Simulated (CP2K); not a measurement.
**GFN2-xTB run of C2H6N2Si (SMILES C/N=C1\N[SiH2]1)**

Aim: the energy difference between two shapes of C2H6N2Si at GFN2-xTB, from 2 runs. 

The calculation is run with CP2K 2026.2.

1 further run of the same task is left out (it didn't finish).

### 1 The molecule

C2H6N2Si has 11 atoms, charge 0, and is taken as a singlet. SMILES: `C/N=C1\N[SiH2]1`. The shape is that of a GFN2-xTB optimisation.

Bond lengths: C1–N2 1.445 Å, N2–C3 1.246 Å, C3–N4 1.390 Å, C3–Si5 1.850 Å, N4–Si5 1.736 Å, C1–H6 1.092 Å, C1–H7 1.096 Å, C1–H8 1.091 Å, N4–H9 1.008 Å, Si5–H10 1.455 Å, Si5–H11 1.454 Å. Some angles: C1–N2–C3 121.2°, N2–C3–N4 140.4°, N2–C3–Si5 156.7°, N4–C3–Si5 62.9°, C3–N4–Si5 71.6°, C3–Si5–N4 45.5°, N2–C1–H6 108.5°, N2–C1–H7 114.1°, N2–C1–H8 107.7°, C3–N4–H9 132.2°.

### 2 The energy at GFN2-xTB

molecule.pdb

```
HETATM    1 C    MOL A   1      -1.856  -0.422   0.651  1.00  0.00           C
HETATM    2 N    MOL A   1      -0.813  -0.905  -0.225  1.00  0.00           N
HETATM    3 C    MOL A   1       0.265  -0.292  -0.343  1.00  0.00           C
HETATM    4 N    MOL A   1       0.907   0.847   0.129  1.00  0.00           N
HETATM    5 Si   MOL A   1       1.969   0.041  -0.983  1.00  0.00          SI
HETATM    6 H    MOL A   1      -1.942  -1.106   1.498  1.00  0.00           H
HETATM    7 H    MOL A   1      -1.689   0.593   1.030  1.00  0.00           H
HETATM    8 H    MOL A   1      -2.795  -0.448   0.096  1.00  0.00           H
HETATM    9 H    MOL A   1       0.628   1.559   0.786  1.00  0.00           H
HETATM   10 H    MOL A   1       3.140  -0.587  -0.390  1.00  0.00           H
HETATM   11 H    MOL A   1       2.185   0.720  -2.250  1.00  0.00           H
END
```

gas.inp

```
&GLOBAL
 PROJECT gas
 RUN_TYPE ENERGY
 PRINT_LEVEL MEDIUM
&END GLOBAL

&FORCE_EVAL
 METHOD QUICKSTEP
 &DFT
  CHARGE 0
  MULTIPLICITY 1
  &QS
   METHOD XTB
   EPS_DEFAULT 1.0E-10
   &XTB
    GFN_TYPE TBLITE
    &TBLITE
     METHOD GFN2
    &END TBLITE
    CHECK_ATOMIC_CHARGES F
   &END XTB
  &END QS
  # isolated system
  &POISSON
   PERIODIC NONE
   POISSON_SOLVER ANALYTIC
  &END POISSON
  # SCF settings
  &SCF
   SCF_GUESS ATOMIC
   EPS_SCF 1.0E-07
   MAX_SCF 150
   ADDED_MOS 2
   &DIAGONALIZATION
    ALGORITHM STANDARD
   &END DIAGONALIZATION
   &MIXING
    METHOD DIRECT_P_MIXING
    ALPHA 0.4
   &END MIXING
   &SMEAR ON
    METHOD FERMI_DIRAC
    ELECTRONIC_TEMPERATURE [K] 300
   &END SMEAR
  &END SCF
  # extra output
  &PRINT
   &MOMENTS
    PERIODIC F
    REFERENCE COM
    MAX_MOMENT 1
   &END MOMENTS
   &MO ON
    ENERGIES T
    OCCUPATION_NUMBERS T
    NDIGITS 6
    &EACH
     QS_SCF 0
    &END EACH
    ADD_LAST NUMERIC
   &END MO
   &HIRSHFELD OFF
   &END HIRSHFELD
  &END PRINT
 &END DFT
 # structure
 &SUBSYS
  &CELL
   ABC [angstrom] 13.9 10.7 11.7
   PERIODIC NONE
  &END CELL
  &TOPOLOGY
   COORD_FILE_NAME molecule.pdb
   COORD_FILE_FORMAT PDB
   CONN_FILE_FORMAT OFF
   &CENTER_COORDINATES
   &END CENTER_COORDINATES
  &END TOPOLOGY
 &END SUBSYS
&END FORCE_EVAL
```

On the command line:

```console
OMP_NUM_THREADS=1 cp2k.psmp gas.inp > gas.out
```

Log, shortened:

```text
CP2K| version string:                                       CP2K version 2026.2
[...]
 GLOBAL| Method name                                                        CP2K
[...]
 GLOBAL| Run type                                                         ENERGY
[...]
                             - Atoms:                                         11
[...]
                             - Spherical basis functions:                     31
[...]
 Number of electrons:                                                         28
[...]
  *** SCF run converged in    24 steps ***
[...]
  Fermi energy:                                                -0.25499387283014
[...]
 TB_DIPOLE| Moment [Debye]          1.91104073       0.66355144      -0.48087020
 TB_DIPOLE| Derivative [a.u.]       0.00000000       0.00000000       0.00000000
[...]
 ENERGY| Total FORCE_EVAL ( QS ) energy [hartree]            -14.861419277198499
[...]
```

It took 0.53 s on 1 thread of Arm Neoverse N1, shared host; peak memory 0.14 GiB.

### 3 The distorted shape at the same level

molecule.pdb

```
HETATM    1 C    MOL A   1      -1.717  -0.488   0.620  1.00  0.00           C
HETATM    2 N    MOL A   1      -0.923  -0.928  -0.249  1.00  0.00           N
HETATM    3 C    MOL A   1       0.184  -0.355  -0.367  1.00  0.00           C
HETATM    4 N    MOL A   1       0.936   0.743   0.231  1.00  0.00           N
HETATM    5 Si   MOL A   1       2.049   0.067  -0.975  1.00  0.00          SI
HETATM    6 H    MOL A   1      -1.974  -1.177   1.443  1.00  0.00           H
HETATM    7 H    MOL A   1      -1.690   0.607   1.006  1.00  0.00           H
HETATM    8 H    MOL A   1      -2.818  -0.396   0.068  1.00  0.00           H
HETATM    9 H    MOL A   1       0.637   1.640   0.954  1.00  0.00           H
HETATM   10 H    MOL A   1       3.141  -0.509  -0.387  1.00  0.00           H
HETATM   11 H    MOL A   1       2.207   0.763  -2.295  1.00  0.00           H
END
```

gas.inp

```
&GLOBAL
    PROJECT_NAME gas
    RUN_TYPE ENERGY
    PRINT_LEVEL MEDIUM
&END GLOBAL

&FORCE_EVAL
    METHOD QS
    &DFT
        CHARGE 0
        MULTIPLICITY 1
        ! Quickstep
        &QS
            METHOD XTB
            EPS_DEFAULT 1.0E-10
            &XTB
                GFN_TYPE TBLITE
                &TBLITE
                    METHOD GFN2
                &END TBLITE
                CHECK_ATOMIC_CHARGES F
            &END XTB
        &END QS
        &POISSON
            PERIODIC NONE
            POISSON_SOLVER ANALYTIC
        &END POISSON
        &SCF
            SCF_GUESS ATOMIC
            EPS_SCF 1.0E-07
            MAX_SCF 150
            ADDED_MOS 2
            &DIAGONALIZATION
                ALGORITHM STANDARD
            &END DIAGONALIZATION
            &MIXING
                METHOD DIRECT_P_MIXING
                ALPHA 0.4
            &END MIXING
            &SMEAR ON
                METHOD FERMI_DIRAC
                ELECTRONIC_TEMPERATURE [K] 300
            &END SMEAR
        &END SCF
        &PRINT
            &MOMENTS
                PERIODIC F
                REFERENCE COM
                MAX_MOMENT 1
            &END MOMENTS
            &MO ON
                ENERGIES T
                OCCUPATION_NUMBERS T
                NDIGITS 6
                &EACH
                    QS_SCF 0
                &END EACH
                ADD_LAST NUMERIC
            &END MO
            &HIRSHFELD OFF
            &END HIRSHFELD
        &END PRINT
    &END DFT
    &SUBSYS
        &CELL
            ABC [angstrom] 14 10.8 11.7
            PERIODIC NONE
        &END CELL
        &TOPOLOGY
            COORD_FILE_NAME molecule.pdb
            COORD_FILE_FORMAT PDB
            CONN_FILE_FORMAT OFF
            &CENTER_COORDINATES
            &END CENTER_COORDINATES
        &END TOPOLOGY
    &END SUBSYS
&END FORCE_EVAL
```

On the command line:

```console
OMP_NUM_THREADS=1 cp2k.psmp gas.inp > gas.out
```

Log, shortened:

```text
CP2K| version string:                                       CP2K version 2026.2
[...]
 GLOBAL| Method name                                                        CP2K
[...]
 GLOBAL| Run type                                                         ENERGY
[...]
                             - Atoms:                                         11
[...]
                             - Spherical basis functions:                     31
[...]
 Number of electrons:                                                         28
[...]
  *** SCF run converged in    25 steps ***
[...]
  Fermi energy:                                                -0.26847555371402
[...]
 TB_DIPOLE| Moment [Debye]          2.63190343       0.20036096      -0.70800784
 TB_DIPOLE| Derivative [a.u.]       0.00000000       0.00000000       0.00000000
[...]
 ENERGY| Total FORCE_EVAL ( QS ) energy [hartree]            -14.790220704385295
[...]
```

Wall time 0.51 s (1 thread of Arm Neoverse N1, shared host); peak memory 0.14 GiB.

### 4 Outcome

Level: GFN2-xTB.

| quantity | value |
| --- | --- |
| first shape: total energy | -14.86142 Eh |
| first shape: dipole moment (from atomic charges alone) | 2.08 D |
| first shape: HOMO energy | -9.32 eV |
| first shape: LUMO energy | -6.04 eV |
| first shape: HOMO–LUMO gap | 3.28 eV |
| distorted shape: total energy | -14.79022 Eh |
| distorted shape: dipole moment (from atomic charges alone) | 2.73 D |
| distorted shape: HOMO energy | -9.40 eV |
| distorted shape: LUMO energy | -6.41 eV |
| distorted shape: HOMO–LUMO gap | 2.99 eV |
| energy change with the atoms displaced | 1.937 eV |

In words: With the atoms displaced the energy rises by 1.94 eV (187 kJ/mol). The dipole (first shape) comes from point charges on the atoms alone, without atomic dipoles, so it is partial. The dipole (distorted shape) comes from point charges on the atoms alone, without atomic dipoles, so it is partial.
